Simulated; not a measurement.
# CaAs7: one candidate of a structure search, part 2 of 3

The task: take a trial cell of CaAs7 to zero force and stress.

DFT PBE, scalar-relativistic, plane waves, PAW. The steps go on from the part before.

## Step 3: Rough relaxation on the coarse mesh

input.yaml

```yaml
crystal:
  lattice:
    - [6.97068942, 0.0, 0.0]
    - [-3.48534471, 6.03679412, 0.0]
    - [0.0, 0.0, 5.1794766]
  atoms:
    - { symbol: Ca, position: [0.0, 0.0, 0.0] }
    - { symbol: As, position: [0.19560961, 0.80439039, 0.0] }
    - { symbol: As, position: [0.19560961, 0.39121922, 0.0] }
    - { symbol: As, position: [0.60878078, 0.80439039, 0.0] }
    - { symbol: As, position: [0.80439039, 0.19560961, 0.0] }
    - { symbol: As, position: [0.80439039, 0.60878078, 0.0] }
    - { symbol: As, position: [0.39121922, 0.19560961, 0.0] }
    - { symbol: As, position: [0.0, 0.0, 0.5] }
basis:
  ecutwfc: 420
kpoints:
  mp_grid: { grid: [3, 3, 4] }
hamiltonian:
  xc: pbe
scf:
  occupations: { method: gaussian, width: 0.1 }
  lower_state_search: "off"
output:
  forces: true
  stress: true
  eigenvalues: true
relax:
  adjacent_minimum: "off"
  f_tol: 0.04
  max_steps: 70
  cell: { stress_tol: 0.4 }
```

The run is started by

```
dft run input.yaml --threads 1 --pin off --max-ram 2560MiB --backend cpu --events-out ev --progress --plain --runs-dir out
```

What it wrote:

```text
Warning: RAYON_NUM_THREADS=1 ignored (pool sized by the plan → 1); use --threads N
Engine: dft, x86_64-unknown-linux-gnu
Pseudopotentials: kind: paw
Pseudopotential: Ca, paw, valence charge 10, recommended cutoff 420 eV (normal), Ca.paw
Pseudopotential: As, paw, valence charge 15, recommended cutoff 420 eV (normal), As.paw
Functional definition: PBE
  parameter kappa = 0.804
  parameter beta = 0.06672455060314922
  exchange = pbe_x(kappa = kappa, mu = beta*pi^2/3)
  correlation = pbe_c(beta = beta)
Crystal: 8 atoms, lattice volume = 217.956 Å³
Basis set: ecut = 420 eV, 4271 PW (Γ), exchange–correlation on 96×96×72 points (8 copies of the dense FFT grid, shifted against one another)
Bands: 69, of which v1, the nominal top of the filled ones, is band 58 counted from 1 (57 counted from 0)
Symmetry: 24 space group operations
Space group: P6/mmm (ITA 191), of the structure as read, at distance tolerance 6.0e-5 Å
k-points: 9 of 36
Non-local potential: Ca, projectors of the file, l = 0: 3, l = 1: 2, l = 2: 2
Non-local potential: As, projectors of the file, l = 0: 2, l = 1: 2, l = 2: 3, l = 3: 1
PAW form: soft (Blöchl's): semilocal exchange-correlation on the pseudo side does not see the compensation charge
PAW one-centre angular grid: Ca, 110 points (default); XC on 64 Gauss nodes
PAW one-centre angular grid: As, 590 points (default); XC on 64 Gauss nodes
Initial density: superposition of atomic densities (neutral atoms: chi_scale 0, normalization atom), corrected by the library's trained network
Initial wavefunctions: pseudopotential atomic-orbital guess
Functional: x = pbe(κ = 0.804, μ = 0.2195149727645171), c = pbe(β = 0.06672455060314922)
SCF iter   1: F=—  HF=-35799.004498 eV  |F-HF|=—  |Δ(HF+E_count)|=         —  Δρ=6.00e-3  dr2=2.10e-1  ethr=1.77e-3  ⟨swp⟩=7.6  Hψ=2418  notcnv=0  defer=4
preconditioner: auto → LDOS  [metal: Δε(μ)=0.087 eV  Ē_g=8.441 eV  σ=0.100 eV  W_gap=0.46  n_scr=58 (ndim 8)  ℏωp=15.3 eV  f_vac=0.239  D(μ)=5.75/eV (n_scr^D=44)  β→1.0]
SCF iter   2: F=—  HF=-35799.013575 eV  |F-HF|=—  |Δ(HF+E_count)|=   9.08e-3  Δρ=5.52e-3  dr2=1.93e-1  ethr=1.83e-4  ⟨swp⟩=2.9  Hψ=1199  notcnv=0  defer=29
SCF iter   3: F=—  HF=-35798.971676 eV  |F-HF|=—  |Δ(HF+E_count)|=   4.19e-2  Δρ=1.04e-3  dr2=6.02e-3  ethr=1.68e-4  ⟨swp⟩=2.4  Hψ=792  notcnv=0  defer=29
SCF iter   4: F=—  HF=-35798.970994 eV  |F-HF|=—  |Δ(HF+E_count)|=   6.82e-4  Δρ=3.15e-4  dr2=2.31e-4  ethr=5.23e-6  ⟨swp⟩=2.0  Hψ=746  notcnv=0  defer=29
SCF iter   5: F=—  HF=-35798.971137 eV  |F-HF|=—  |Δ(HF+E_count)|=   1.44e-4  Δρ=9.67e-5  dr2=3.05e-5  ethr=2.01e-7  ⟨swp⟩=2.0  Hψ=1121  notcnv=0  defer=29
SCF iter   6: F=—  HF=-35798.971157 eV  |F-HF|=—  |Δ(HF+E_count)|=   2.02e-5  Δρ=3.16e-5  dr2=3.30e-6  ethr=2.66e-8  ⟨swp⟩=2.0  Hψ=871  notcnv=0  defer=29
SCF iter   7: F=—  HF=-35798.971160 eV  |F-HF|=—  |Δ(HF+E_count)|=   2.40e-6  Δρ=9.22e-6  dr2=1.89e-7  ethr=2.87e-9  ⟨swp⟩=2.0  Hψ=841  notcnv=0  defer=29
SCF iter   8: F=-35798.971160 eV  HF=-35798.971160 eV  |F-HF|=1.62e-8  |Δ(HF+E_count)|=   7.76e-8  Δρ=2.40e-6  dr2=1.56e-8  ethr=8.70e-11  ⟨swp⟩=10.8  Hψ=2457  notcnv=0
SCF 1 converged in 8 iterations: F = -35798.971160 eV  dr2 = 1.56e-8
relax step   1: F+E_penalty+E_count = -35798.97115995 eV  Δ(F+E_penalty+E_count) = +0.000e0 eV  max|allowed force component| = 5.283e0 eV/Å  Δτ_max = 0.0000 Å  P = +19.290 GPa  Ω = 217.956 Å³  (8 SCF iters, dr2 threshold 1.00e-7 eV, accepted)
Crystal: 8 atoms, lattice volume = 248.936 Å³
Basis set: ecut = 420 eV, 4819 PW (Γ), exchange–correlation on 96×96×72 points (8 copies of the dense FFT grid, shifted against one another)
Initial density: handed on by an earlier stage of this run
Initial wavefunctions: those handed on with the density
iter 1 solved again at ethr=2.01e-3 eV; its pass at ethr=3.10e-3 eV (dr2=2.32e0 eV) is discarded
SCF iter   1: F=—  HF=-35804.412145 eV  |F-HF|=—  |Δ(HF+E_count)|=         —  Δρ=1.67e-2  dr2=2.31e0  ethr=2.01e-3  ⟨swp⟩=1.3  Hψ=3514  notcnv=0
preconditioner: auto → LDOS  [metal: Δε(μ)=0.056 eV  Ē_g=8.023 eV  σ=0.100 eV  W_gap=0.30  n_scr=58 (ndim 8)  ℏωp=14.3 eV  f_vac=0.265  D(μ)=12.15/eV (n_scr^D=118)  β→1.0]
SCF iter   2: F=—  HF=-35803.811348 eV  |F-HF|=—  |Δ(HF+E_count)|=   6.01e-1  Δρ=9.68e-3  dr2=2.29e-1  ethr=2.01e-3  ⟨swp⟩=3.2  Hψ=916  notcnv=0
SCF iter   3: F=—  HF=-35803.842449 eV  |F-HF|=—  |Δ(HF+E_count)|=   3.11e-2  Δρ=3.55e-3  dr2=1.03e-1  ethr=1.99e-4  ⟨swp⟩=2.3  Hψ=1320  notcnv=0  defer=30
SCF iter   4: F=—  HF=-35803.822714 eV  |F-HF|=—  |Δ(HF+E_count)|=   1.97e-2  Δρ=1.34e-3  dr2=6.70e-3  ethr=8.98e-5  ⟨swp⟩=2.0  Hψ=1172  notcnv=0  defer=30
SCF iter   5: F=—  HF=-35803.821049 eV  |F-HF|=—  |Δ(HF+E_count)|=   1.66e-3  Δρ=4.77e-4  dr2=6.17e-4  ethr=5.82e-6  ⟨swp⟩=2.0  Hψ=1113  notcnv=0  defer=30
SCF iter   6: F=—  HF=-35803.821127 eV  |F-HF|=—  |Δ(HF+E_count)|=   7.84e-5  Δρ=1.80e-4  dr2=1.04e-4  ethr=5.36e-7  ⟨swp⟩=2.0  Hψ=1133  notcnv=0  defer=30
SCF iter   7: F=—  HF=-35803.821120 eV  |F-HF|=—  |Δ(HF+E_count)|=   6.61e-6  Δρ=6.40e-5  dr2=8.38e-6  ethr=9.07e-8  ⟨swp⟩=2.0  Hψ=1124  notcnv=0  defer=30
SCF iter   8: F=-35803.821127 eV  HF=-35803.821127 eV  |F-HF|=7.16e-8  |Δ(HF+E_count)|=   7.09e-6  Δρ=1.32e-5  dr2=5.78e-7  ethr=6.96e-10  ⟨swp⟩=9.8  Hψ=3599  notcnv=0
SCF 2 converged in 8 iterations: F = -35803.821127 eV  dr2 = 5.78e-7
relax step   2: F+E_penalty+E_count = -35803.82112742 eV  Δ(F+E_penalty+E_count) = -4.850e0 eV  max|allowed force component| = 2.609e0 eV/Å  Δτ_max = 0.1377 Å  P = +4.567 GPa  Ω = 248.936 Å³  energy of the carried Pulay correction = -3.176e-3 eV  (8 SCF iters, dr2 threshold 8.00e-7 eV, accepted)
Crystal: 8 atoms, lattice volume = 250.678 Å³
Basis set: ecut = 420 eV, 4879 PW (Γ), exchange–correlation on 96×96×72 points (8 copies of the dense FFT grid, shifted against one another)
iter 1 solved again at ethr=4.79e-4 eV; its pass at ethr=3.10e-3 eV (dr2=5.50e-1 eV) is discarded
SCF iter   1: F=—  HF=-35805.915616 eV  |F-HF|=—  |Δ(HF+E_count)|=         —  Δρ=1.37e-2  dr2=5.53e-1  ethr=4.79e-4  ⟨swp⟩=1.7  Hψ=3079  notcnv=0
preconditioner: auto → LDOS  [metal: Δε(μ)=0.096 eV  Ē_g=8.477 eV  σ=0.100 eV  W_gap=0.43  n_scr=58 (ndim 8)  ℏωp=14.3 eV  f_vac=0.253  D(μ)=4.18/eV (n_scr^D=20)  β→1.0]
SCF iter   2: F=—  HF=-35805.863944 eV  |F-HF|=—  |Δ(HF+E_count)|=   5.17e-2  Δρ=4.62e-3  dr2=1.28e-1  ethr=4.79e-4  ⟨swp⟩=4.0  Hψ=1498  notcnv=0  defer=10
SCF iter   3: F=—  HF=-35805.841774 eV  |F-HF|=—  |Δ(HF+E_count)|=   2.22e-2  Δρ=2.91e-3  dr2=9.43e-2  ethr=1.11e-4  ⟨swp⟩=3.3  Hψ=1298  notcnv=0  defer=23
SCF iter   4: F=—  HF=-35805.825755 eV  |F-HF|=—  |Δ(HF+E_count)|=   1.60e-2  Δρ=7.14e-4  dr2=1.95e-3  ethr=8.20e-5  ⟨swp⟩=1.7  Hψ=729  notcnv=0  defer=40
SCF iter   5: F=—  HF=-35805.825883 eV  |F-HF|=—  |Δ(HF+E_count)|=   1.28e-4  Δρ=1.86e-4  dr2=1.05e-4  ethr=1.70e-6  ⟨swp⟩=2.0  Hψ=1113  notcnv=0  defer=40
SCF iter   6: F=—  HF=-35805.825941 eV  |F-HF|=—  |Δ(HF+E_count)|=   5.79e-5  Δρ=5.32e-5  dr2=7.08e-6  ethr=9.10e-8  ⟨swp⟩=2.0  Hψ=1113  notcnv=0  defer=40
SCF iter   7: F=—  HF=-35805.825945 eV  |F-HF|=—  |Δ(HF+E_count)|=   3.90e-6  Δρ=1.71e-5  dr2=1.16e-6  ethr=6.96e-10  ⟨swp⟩=11.4  Hψ=3547  notcnv=0
SCF iter   8: F=-35805.825945 eV  HF=-35805.825945 eV  |F-HF|=4.73e-8  |Δ(HF+E_count)|=   5.16e-7  Δρ=4.08e-6  dr2=3.07e-8  ethr=6.96e-10  ⟨swp⟩=4.9  Hψ=2207  notcnv=0
SCF 3 converged in 8 iterations: F = -35805.825945 eV  dr2 = 3.07e-8
relax step   3: F+E_penalty+E_count = -35805.82594549 eV  Δ(F+E_penalty+E_count) = -2.005e0 eV  max|allowed force component| = 2.960e-1 eV/Å  Δτ_max = 0.1983 Å  P = +5.195 GPa  Ω = 250.678 Å³  energy of the carried Pulay correction = -3.342e-3 eV  (8 SCF iters, dr2 threshold 8.00e-7 eV, accepted)
[... 12 lines left out ...]
relax step   4: F+E_penalty+E_count = -35806.13446473 eV  Δ(F+E_penalty+E_count) = -3.085e-1 eV  max|allowed force component| = 7.860e-1 eV/Å  Δτ_max = 0.0249 Å  P = +1.531 GPa  Ω = 262.024 Å³  energy of the carried Pulay correction = -4.395e-3 eV  (7 SCF iters, dr2 threshold 8.00e-7 eV, accepted)
[... 12 lines left out ...]
relax step   5: F+E_penalty+E_count = -35806.37435137 eV  Δ(F+E_penalty+E_count) = -2.399e-1 eV  max|allowed force component| = 7.840e-2 eV/Å  Δτ_max = 0.0600 Å  P = -0.054 GPa  Ω = 277.667 Å³  energy of the carried Pulay correction = -5.769e-3 eV  (7 SCF iters, dr2 threshold 8.00e-7 eV, accepted)
[... 9 lines left out ...]
relax step   6: F+E_penalty+E_count = -35806.37620054 eV  Δ(F+E_penalty+E_count) = -1.849e-3 eV  max|allowed force component| = 3.661e-2 eV/Å  Δτ_max = 0.0044 Å  P = +0.035 GPa  Ω = 278.068 Å³  energy of the carried Pulay correction = -5.803e-3 eV  (5 SCF iters, dr2 threshold 3.84e-7 eV, accepted)
Basis set: ecut = 420 eV, 5425 PW (Γ), exchange–correlation on 108×108×80 points (8 copies of the dense FFT grid, shifted against one another)
Initial wavefunctions: pseudopotential atomic-orbital guess (no wavefunctions were taken with the density)
iter 1 solved again at ethr=2.09e-6 eV; its pass at ethr=3.10e-3 eV (dr2=2.41e-3 eV) is discarded
SCF iter   1: F=—  HF=-35806.396696 eV  |F-HF|=—  |Δ(HF+E_count)|=         —  Δρ=3.03e-4  dr2=3.47e-5  ethr=2.09e-6  ⟨swp⟩=3.0  Hψ=3869  notcnv=0
preconditioner: auto → LDOS  [metal: Δε(μ)=0.151 eV  Ē_g=7.932 eV  σ=0.100 eV  W_gap=0.50  n_scr=58 (ndim 8)  ℏωp=13.5 eV  f_vac=0.256  D(μ)=5.66/eV (n_scr^D=32)  β→1.0]
SCF iter   2: F=—  HF=-35806.397908 eV  |F-HF|=—  |Δ(HF+E_count)|=   1.21e-3  Δρ=3.43e-5  dr2=5.40e-6  ethr=3.02e-8  ⟨swp⟩=2.0  Hψ=1145  notcnv=0
SCF iter   3: F=—  HF=-35806.397861 eV  |F-HF|=—  |Δ(HF+E_count)|=   4.76e-5  Δρ=1.75e-5  dr2=9.75e-7  ethr=4.70e-9  ⟨swp⟩=2.0  Hψ=1141  notcnv=0
SCF iter   4: F=—  HF=-35806.397861 eV  |F-HF|=—  |Δ(HF+E_count)|=   5.87e-7  Δρ=4.33e-6  dr2=3.16e-8  ethr=8.48e-10  ⟨swp⟩=2.0  Hψ=1139  notcnv=0
SCF iter   5: F=-35806.397861 eV  HF=-35806.397861 eV  |F-HF|=8.22e-10  |Δ(HF+E_count)|=   4.57e-8  Δρ=8.90e-7  dr2=2.76e-9  ethr=4.45e-12  ⟨swp⟩=7.0  Hψ=2605  notcnv=0
SCF 7 converged in 5 iterations: F = -35806.397861 eV  dr2 = 2.76e-9
relax step   7: F+E_penalty+E_count = -35806.39786137 eV  Δ(F+E_penalty+E_count) = -2.166e-2 eV  max|allowed force component| = 3.893e-2 eV/Å  Δτ_max = 0.0000 Å  P = +0.180 GPa  Ω = 278.068 Å³  stress off target by 2.59e-1 GPa  SCF on the basis re-selected at this cell (its energy is not comparable with the rows above)  (5 SCF iters)
basis re-selected at this cell: Δ(F+E_penalty+E_count) = -2.166e-2 eV, ΔP = +0.145 GPa vs the last step (what re-selecting the basis moved, of the pressure what is left beyond the Pulay correction that the steps carried, after the strain that the cell walked since its last selection, with what the two solves' SCF thresholds leave and, on support functions, any second-order correction that the steps lacked; it is no measure of the basis error at this ecutwfc). The dense FFT grid was sized anew with the basis: this SCF ran on 54×54×40 points, the steps before it on 48×48×36, so part of this shift can come from that change (see relax.cell in the input reference). This SCF's stress stands 2.59e-1 GPa from its target on what of the cell is left free (relax.cell.stress_tol is 4.00e-1 GPa) and its largest allowed force component is 3.89e-2 eV/Å (relax.f_tol is 4.00e-2 eV/Å): within both
SCF converged after 5 iterations
Free energy (F): -35806.397861 eV
Harris-Foulkes:  -35806.397861 eV  (|F-HF|=8.22e-10)
Internal energy: -35806.369575 eV  (E = F + TS)
E sigma→0 (E₀):  -35806.383718 eV
Entropy (-TS):   -0.028287 eV (-3.536 meV/atom)
Fermi energy:    4.645045 eV
--- Per-component energies (eV) ---
  E_band       = -2396.836158
  E_kinetic    = 991.366989
  E_local      = -18604.262538  (includes V_loc(G=0)·N_el)
  E_nonlocal   = -4632.104088
  E_hartree    = 9499.741107
  E_xc         = -686.479687
  E_vxc        = -718.161293  (∫ρ·V_xc dr)
  E_paw        = -13700.162244  (= ΣΔE_a)
  E_vpaw       = 1566.845178  (= ΣTr[D̂ρ^β])
  E_aug_tail   = 0.000047  (compensation charges beyond the density's cutoff)
  E_ewald      = -8674.469161
  E_smearing   = -0.028287  (= −TS)
  E_closure    = -0.000000  (closes the sum)
  Σ components = -35806.397861   (vs F -35806.397861, Δ=0.00e0)
--- Forces (eV/Å), atoms counted from 1 ---
  atom   1  Ca     0.00000000    -0.00000000    -0.00000000
  atom   2  As     0.03371695    -0.01946649    -0.00000000
  atom   3  As     0.00000000     0.03893298     0.00000000
  atom   4  As    -0.03371695    -0.01946649    -0.00000000
  atom   5  As    -0.03371695     0.01946649     0.00000000
  atom   6  As     0.00000000    -0.03893298    -0.00000000
  atom   7  As     0.03371695     0.01946649     0.00000000
  atom   8  As     0.00000000     0.00000000    -0.00000000
  max |Σ_I F_I| component: 1.39e-17 eV/Å
--- Stress (GPa, compression-positive) ---
        0.259162      -0.000000       0.000000
        0.000000       0.259162       0.000000
        0.000000       0.000000       0.021745
  P = ⅓ Tr σ = 0.1800 GPa (1.800 kbar)
--- Band table (eV; the first three rows and the last of 9) ---
  k-point 0: bands = ["-35.7885", "-31.5325", "-31.5282", "-31.4998", "-31.4998", "-31.4996", "-31.4996", "-31.4766", "-31.4736", "-31.4554", "-31.4468", "-31.4468", "-31.4462", "-31.4462", "-31.4351", "-31.4201", "-31.4170", "-31.4170", "-31.4154", "-31.4154", "-31.4139", "-31.4139", "-31.4139", "-31.4139", "-31.4131", "-31.3921", "-31.3921", "-31.3914", "-31.3914", "-31.3622", "-31.3395", "-30.4035", "-30.4035", "-30.3044", "-30.3044", "-30.2801", "-16.9457", "-16.9457", "-16.7840", "-9.3669", "-8.2689", "-5.1679", "-5.1679", "-5.0690", "-5.0690", "-4.8976", "-0.9028", "1.1556", "2.2297", "2.2297", "2.3284", "2.3284", "2.6087", "2.9551", "4.0590", "4.1611", "4.1611", "4.2158", "4.4954", "4.4954", "4.8195", "4.8195", "5.7638", "5.7638", "7.6600", "8.6121", "8.6121", "8.6888", "9.1323"]
  k-point 1: bands = ["-35.7882", "-31.5325", "-31.5282", "-31.4998", "-31.4998", "-31.4996", "-31.4996", "-31.4766", "-31.4735", "-31.4554", "-31.4468", "-31.4468", "-31.4462", "-31.4462", "-31.4351", "-31.4201", "-31.4170", "-31.4170", "-31.4154", "-31.4154", "-31.4139", "-31.4139", "-31.4139", "-31.4139", "-31.4131", "-31.3921", "-31.3921", "-31.3914", "-31.3914", "-31.3622", "-31.3395", "-30.4035", "-30.4035", "-30.3044", "-30.3044", "-30.2809", "-16.9455", "-16.9455", "-16.7878", "-9.3607", "-8.2653", "-5.1598", "-5.1598", "-5.0630", "-5.0630", "-4.7774", "-0.9783", "1.0756", "2.2601", "2.2601", "2.3360", "2.3360", "2.4967", "2.9608", "3.3924", "3.3924", "3.6062", "4.0681", "4.6478", "4.6478", "5.2800", "5.2800", "5.7786", "5.7786", "8.3149", "8.7219", "8.7219", "8.9161", "9.2637"]
  k-point 2: bands = ["-35.7879", "-31.5325", "-31.5282", "-31.4998", "-31.4998", "-31.4996", "-31.4996", "-31.4766", "-31.4736", "-31.4553", "-31.4468", "-31.4468", "-31.4462", "-31.4462", "-31.4351", "-31.4201", "-31.4170", "-31.4170", "-31.4154", "-31.4154", "-31.4139", "-31.4139", "-31.4139", "-31.4139", "-31.4131", "-31.3921", "-31.3921", "-31.3914", "-31.3914", "-31.3622", "-31.3395", "-30.4035", "-30.4035", "-30.3044", "-30.3044", "-30.2817", "-16.9452", "-16.9452", "-16.7917", "-9.3544", "-8.2618", "-5.1516", "-5.1516", "-5.0570", "-5.0570", "-4.6478", "-1.0670", "1.0196", "2.3057", "2.3057", "2.3437", "2.3437", "2.3924", "2.9658", "3.0120", "3.0120", "3.0938", "4.0773", "4.4938", "4.4938", "5.6192", "5.6192", "5.7918", "5.7918", "8.5619", "8.8296", "8.8296", "9.5949", "9.5949"]
  k-point 8: bands = ["-35.7878", "-31.5306", "-31.5306", "-31.5080", "-31.4998", "-31.4998", "-31.4905", "-31.4751", "-31.4751", "-31.4496", "-31.4465", "-31.4465", "-31.4463", "-31.4463", "-31.4432", "-31.4229", "-31.4178", "-31.4166", "-31.4166", "-31.4154", "-31.4154", "-31.4134", "-31.4133", "-31.4133", "-31.4059", "-31.3967", "-31.3926", "-31.3926", "-31.3875", "-31.3501", "-31.3501", "-30.4035", "-30.4035", "-30.3044", "-30.3044", "-30.2817", "-16.9456", "-16.9456", "-16.7917", "-8.8670", "-8.8670", "-6.1272", "-4.9413", "-4.9413", "-4.6441", "-3.6131", "-0.1054", "0.2575", "0.2575", "1.3837", "1.3837", "1.9747", "1.9747", "2.8561", "3.5072", "3.6715", "3.6715", "4.6942", "5.3374", "5.3374", "5.3820", "5.7495", "7.3025", "7.3025", "8.0590", "8.0590", "9.3780", "9.3780", "9.9757"]
--- Relaxed structure (6 steps of the walk, 6 accepted, 1 SCFs on fresh bases) ---
  F+E_penalty+E_count = -35806.39786137 eV   max|allowed force component| = 3.893e-2 eV/Å   (the final SCF, on the basis selected at the relaxed cell)
  cell:  # Å, volume = 278.0685 Å³
    - [7.610817192505612, 0.0, 0.0]
    - [-3.805408596252806, 6.59116103226922, 0.0]
    - [0.0, 0.0, 5.543174881166371]
  atoms:
    - { symbol: Ca, position: [-1.8345498266743712e-20, 5.38796992725867e-19, 0.0] }
    - { symbol: As, position: [0.2267102681377201, 0.7732897318622797, 0.0] }
    - { symbol: As, position: [0.22671026813772016, 0.4534205362754403, 0.0] }
    - { symbol: As, position: [0.5465794637245596, 0.7732897318622797, 0.0] }
    - { symbol: As, position: [0.7732897318622798, 0.22671026813772016, 0.0] }
    - { symbol: As, position: [0.7732897318622798, 0.5465794637245597, 0.0] }
    - { symbol: As, position: [0.45342053627544027, 0.22671026813772013, 0.0] }
    - { symbol: As, position: [-1.8345498266743375e-20, 5.387969927258674e-19, 0.5] }
```

It took 26 s on 1 thread of AMD EPYC 9R45 (Zen 5), shared host; peak memory 0.61 GiB.

The steps of the relaxation:

| step | E - E(step 1) (eV/cell) | largest force component (eV/Å) | pressure (GPa) | volume (Å³) |
| --- | --- | --- | --- | --- |
| 1 | 0.0000 | 5.2832 | 19.29 | 217.96 |
| 2 | -4.8500 | 2.6088 | 4.57 | 248.94 |
| 3 | -6.8548 | 0.2960 | 5.19 | 250.68 |
| 4 | -7.1633 | 0.7860 | 1.53 | 262.02 |
| 5 | -7.4032 | 0.0784 | -0.05 | 277.67 |
| 6 | -7.4050 | 0.0366 | 0.03 | 278.07 |
| 7 | -7.4267 | 0.0389 | 0.18 | 278.07 |

Step 1 is the start. Step 7 repeats the geometry before it on a plane-wave basis chosen anew for that cell, so its energy need not be comparable with the rows above.

|  | before | after | change |
| --- | --- | --- | --- |
| a (Å) | 6.971 | 7.611 | +9.2 % |
| b (Å) | 6.971 | 7.611 | +9.2 % |
| c (Å) | 5.179 | 5.543 | +7.0 % |
| volume (Å³/atom) | 27.24 | 34.76 | +27.6 % |
| shortest distance (Å) | 2.362 | 2.434 | +3.1 % |
| space group (0.01 Å) | P6/mmm | P6/mmm | same |

Forces and stress were held to the start's 24 operations: a distortion of lower symmetry was not tested.

[end of part 2 of 3]
